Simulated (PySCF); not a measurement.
**[TlCl2]−: forces at shaken geometries**

How stiff is [TlCl2]−? Its atoms are displaced at random by several amounts. The structure is generated, not taken from experiment.

The runs use PySCF 2.14.0; PBE, Tl def2-SVP with ECP60, Cl def2-SVP; scalar-relativistic core potentials, no spin–orbit coupling.

4 further runs of the same task are left out: 2 for a known fault of the program, 2 that didn't finish.

## 1. Starting geometry

3 atoms, charge -1, spin multiplicity 1.

Bond lengths: Tl1–Cl2 2.680 Å, Tl1–Cl3 2.680 Å. Angles: Cl2–Tl1–Cl3 101.7°.

Geometry (Å):

```xyz
3

Tl   -0.9893    0.0000    0.0000
Cl    0.7020    0.0000    2.0785
Cl    0.7020    0.0000   -2.0785
```

Formal oxidation states: Tl +1. An earlier session relaxed this geometry at PBE, Tl def2-SVP with ECP60, Cl def2-SVP (singlet, point group C2v).

Its energy there is -1092.461906 Eh.

## 2. Atoms moved at random, σ = 0.15 Å

run.py (the lines that set the calculation)

```python
mol = gto.M(atom='''
Tl    -1.06346     0.12747    -0.07348
Cl     0.79425    -0.12231     2.02227
Cl     0.68390    -0.00516    -1.94879''',
    basis={'Tl': 'def2-SVP', 'Cl': 'def2-SVP'},
    ecp={'Tl': 'def2-SVP'},
    charge=-1, spin=0)
mf = dft.RKS(mol, xc='PBE')
mf.grids.atom_grid = (50, 194)
mf = mf.density_fit()  # fitting sets: Tl def2-universal-JKFIT, Cl def2-universal-JKFIT
mf.conv_tol = 1e-08; mf.max_cycle = 55
mf.kernel(dm0)  # dm0: the density of the relaxed state
```

The run is started by

```
$ OMP_NUM_THREADS=2 python run.py
```

Output:

```text
init E= -1092.46136269363
  HOMO = -0.0272816323598934  LUMO = 0.0906257440919568  gap/eV = 3.20842
cycle= 1 E= -1092.45463922399  delta_E= 0.00672  |g|= 0.0897  |ddm|= 0.328
  HOMO = -0.00332659819043514  LUMO = 0.0924602435656809  gap/eV = 2.60649
cycle= 2 E= -1092.44486807845  delta_E= 0.00977  |g|= 0.183  |ddm|= 0.475
  HOMO = -0.0236786181472378  LUMO = 0.0928019716117311  gap/eV = 3.16960
cycle= 3 E= -1092.45830629306  delta_E= -0.0134  |g|= 0.0198  |ddm|= 0.295
  HOMO = -0.0219403661714977  LUMO = 0.0921149118090313  gap/eV = 3.10360
cycle= 4 E= -1092.45845470663  delta_E= -0.000148  |g|= 0.00746  |ddm|= 0.0404
  HOMO = -0.0226899276467977  LUMO = 0.0923040818902504  gap/eV = 3.12915
cycle= 5 E= -1092.45847470416  delta_E= -2e-05  |g|= 0.00171  |ddm|= 0.0124
  HOMO = -0.0227099482464805  LUMO = 0.0922594339281932  gap/eV = 3.12848
cycle= 6 E= -1092.4584757804  delta_E= -1.08e-06  |g|= 0.000348  |ddm|= 0.00319
  HOMO = -0.0227070104335174  LUMO = 0.0922780680454813  gap/eV = 3.12890
cycle= 7 E= -1092.45847583279  delta_E= -5.24e-08  |g|= 6.85e-05  |ddm|= 0.000617
  HOMO = -0.0227077226167399  LUMO = 0.0922799264685196  gap/eV = 3.12897
cycle= 8 E= -1092.45847583465  delta_E= -1.86e-09  |g|= 1.21e-05  |ddm|= 0.00012
  HOMO = -0.0227072076468835  LUMO = 0.0922793185239686  gap/eV = 3.12894
Extra cycle  E= -1092.45847583464  delta_E= 1.84e-11  |g|= 1.41e-05  |ddm|= 3.88e-05
converged SCF energy = -1092.45847583464
```

It took 1.2 s on 2 threads of Arm Neoverse V1, shared host.

Read off: E = -1092.458476 Eh (+0.093 eV from the relaxed state), HOMO -0.62 eV, LUMO 2.51 eV, Mulliken charge on Tl1 +0.03 e, largest force component 0.844 eV/Å. 

| atom | Fx | Fy | Fz (eV/Å) |
| --- | --- | --- | --- |
| Tl1 | 0.091 | -0.101 | 0.844 |
| Cl2 | -0.428 | 0.082 | -0.286 |
| Cl3 | 0.337 | 0.018 | -0.557 |

## 3. Atoms moved at random, σ = 0.15 Å

run.py (the lines that set the calculation): that of step 2 with these lines changed.

```diff
@@ -1,5 +1,5 @@
 mol = gto.M(atom='''
-Tl    -1.06346     0.12747    -0.07348
-Cl     0.79425    -0.12231     2.02227
-Cl     0.68390    -0.00516    -1.94879''',
+Tl    -0.89104     0.10120    -0.07748
+Cl     0.52127     0.06274     2.13832
+Cl     0.78447    -0.16394    -2.06084''',
     basis={'Tl': 'def2-SVP', 'Cl': 'def2-SVP'},
```

The run is started by

```
$ OMP_NUM_THREADS=2 python run.py
```

Output:

```text
init E= -1092.47313487499
  HOMO = -0.0168261558615035  LUMO = 0.0982313508053404  gap/eV = 3.13087
cycle= 1 E= -1092.45995086437  delta_E= 0.0132  |g|= 0.0315  |ddm|= 0.274
  HOMO = -0.019618698267795  LUMO = 0.0985708097784942  gap/eV = 3.21610
cycle= 2 E= -1092.45961111023  delta_E= 0.00034  |g|= 0.0434  |ddm|= 0.139
  HOMO = -0.0179258179231452  LUMO = 0.0975799936327639  gap/eV = 3.14307
cycle= 3 E= -1092.46037796383  delta_E= -0.000767  |g|= 0.00721  |ddm|= 0.0797
  HOMO = -0.0182750494800698  LUMO = 0.0977647442611151  gap/eV = 3.15760
cycle= 4 E= -1092.46039493236  delta_E= -1.7e-05  |g|= 0.00127  |ddm|= 0.012
  HOMO = -0.018261276877088  LUMO = 0.0977050555592888  gap/eV = 3.15560
cycle= 5 E= -1092.46039559087  delta_E= -6.59e-07  |g|= 0.000188  |ddm|= 0.00242
  HOMO = -0.0182575488107476  LUMO = 0.0977062435030152  gap/eV = 3.15554
cycle= 6 E= -1092.46039560258  delta_E= -1.17e-08  |g|= 3.19e-05  |ddm|= 0.0003
  HOMO = -0.0182558691081891  LUMO = 0.0977083261651429  gap/eV = 3.15555
cycle= 7 E= -1092.46039560288  delta_E= -2.98e-10  |g|= 1.19e-05  |ddm|= 5.8e-05
  HOMO = -0.0182563158774493  LUMO = 0.0977082351707727  gap/eV = 3.15556
Extra cycle  E= -1092.46039560274  delta_E= 1.39e-10  |g|= 2.28e-05  |ddm|= 5.38e-05
converged SCF energy = -1092.46039560274
```

Run time: 1.1 s. Hardware: 2 threads of Arm Neoverse V1, shared host.

Read off: E = -1092.460396 Eh (+0.041 eV from the relaxed state), HOMO -0.50 eV, LUMO 2.66 eV, Mulliken charge on Tl1 +0.02 e, largest force component 0.621 eV/Å. 

```
atom      Fx      Fy  Fz (eV/Å)
 Tl1  -0.621   0.064      0.052
 Cl2   0.255  -0.025      0.285
 Cl3   0.367  -0.038     -0.337
```

## 4. Atoms moved at random, σ = 0.03 Å

run.py (the lines that set the calculation): that of step 3 with these lines changed.

```diff
@@ -1,5 +1,5 @@
 mol = gto.M(atom='''
-Tl    -0.89104     0.10120    -0.07748
-Cl     0.52127     0.06274     2.13832
-Cl     0.78447    -0.16394    -2.06084''',
+Tl    -1.02109     0.02759    -0.03785
+Cl     0.71151    -0.00425     2.09910
+Cl     0.72428    -0.02335    -2.06125''',
     basis={'Tl': 'def2-SVP', 'Cl': 'def2-SVP'},
```

The run is started by

```
$ OMP_NUM_THREADS=2 python run.py
```

Output:

```text
init E= -1092.45603272918
  HOMO = -0.0293318491250404  LUMO = 0.0881391695765274  gap/eV = 3.19655
cycle= 1 E= -1092.46103829365  delta_E= -0.00501  |g|= 0.0299  |ddm|= 0.104
  HOMO = -0.0206227248697704  LUMO = 0.0902019776624903  gap/eV = 3.01569
cycle= 2 E= -1092.45988247649  delta_E= 0.00116  |g|= 0.0622  |ddm|= 0.159
  HOMO = -0.0253009955553267  LUMO = 0.0906013045098926  gap/eV = 3.15386
cycle= 3 E= -1092.46145511767  delta_E= -0.00157  |g|= 0.00482  |ddm|= 0.0991
  HOMO = -0.0254061043209945  LUMO = 0.0903887012457654  gap/eV = 3.15094
cycle= 4 E= -1092.46146353987  delta_E= -8.42e-06  |g|= 0.00115  |ddm|= 0.00871
  HOMO = -0.0254672437412585  LUMO = 0.0904328788677903  gap/eV = 3.15380
cycle= 5 E= -1092.4614640273  delta_E= -4.87e-07  |g|= 0.000387  |ddm|= 0.00201
  HOMO = -0.0254578891408286  LUMO = 0.0904212207068533  gap/eV = 3.15323
cycle= 6 E= -1092.46146408338  delta_E= -5.61e-08  |g|= 9.98e-05  |ddm|= 0.000721
  HOMO = -0.025466501304307  LUMO = 0.0904201409953134  gap/eV = 3.15344
cycle= 7 E= -1092.46146408699  delta_E= -3.6e-09  |g|= 1.29e-05  |ddm|= 0.00015
  HOMO = -0.0254666347975817  LUMO = 0.0904210463171312  gap/eV = 3.15346
Extra cycle  E= -1092.46146408691  delta_E= 7.32e-11  |g|= 1.93e-05  |ddm|= 4.98e-05
converged SCF energy = -1092.46146408691
```

Wall time 1.1 s (2 threads of Arm Neoverse V1, shared host).

Result: E = -1092.461464 Eh (+0.012 eV from the relaxed state), HOMO -0.69 eV, LUMO 2.46 eV, Mulliken charge on Tl1 +0.04 e, largest force component 0.260 eV/Å. 

| atom | Fx | Fy | Fz (eV/Å) |
| --- | --- | --- | --- |
| Tl1 | 0.258 | -0.017 | 0.260 |
| Cl2 | -0.233 | 0.007 | -0.239 |
| Cl3 | -0.024 | 0.010 | -0.021 |

## 5. The displacements side by side

| σ (Å) | energy rise (eV) | harmonic estimate −½ F·u (eV) | largest force component (eV/Å) |
| --- | --- | --- | --- |
| 0.15 | 0.093 | 0.097 | 0.84 |
| 0.15 | 0.041 | 0.029 | 0.62 |
| 0.03 | 0.012 | 0.013 | 0.26 |

Every displacement raises the energy. For a harmonic well the rise equals −½ F·u; the two differ by at most 29 % here (a move with σ = 0.15 Å), from anharmonicity, the grid and the small forces left at the relaxed point. The bases are small and lack diffuse functions. Spin–orbit coupling is left out.
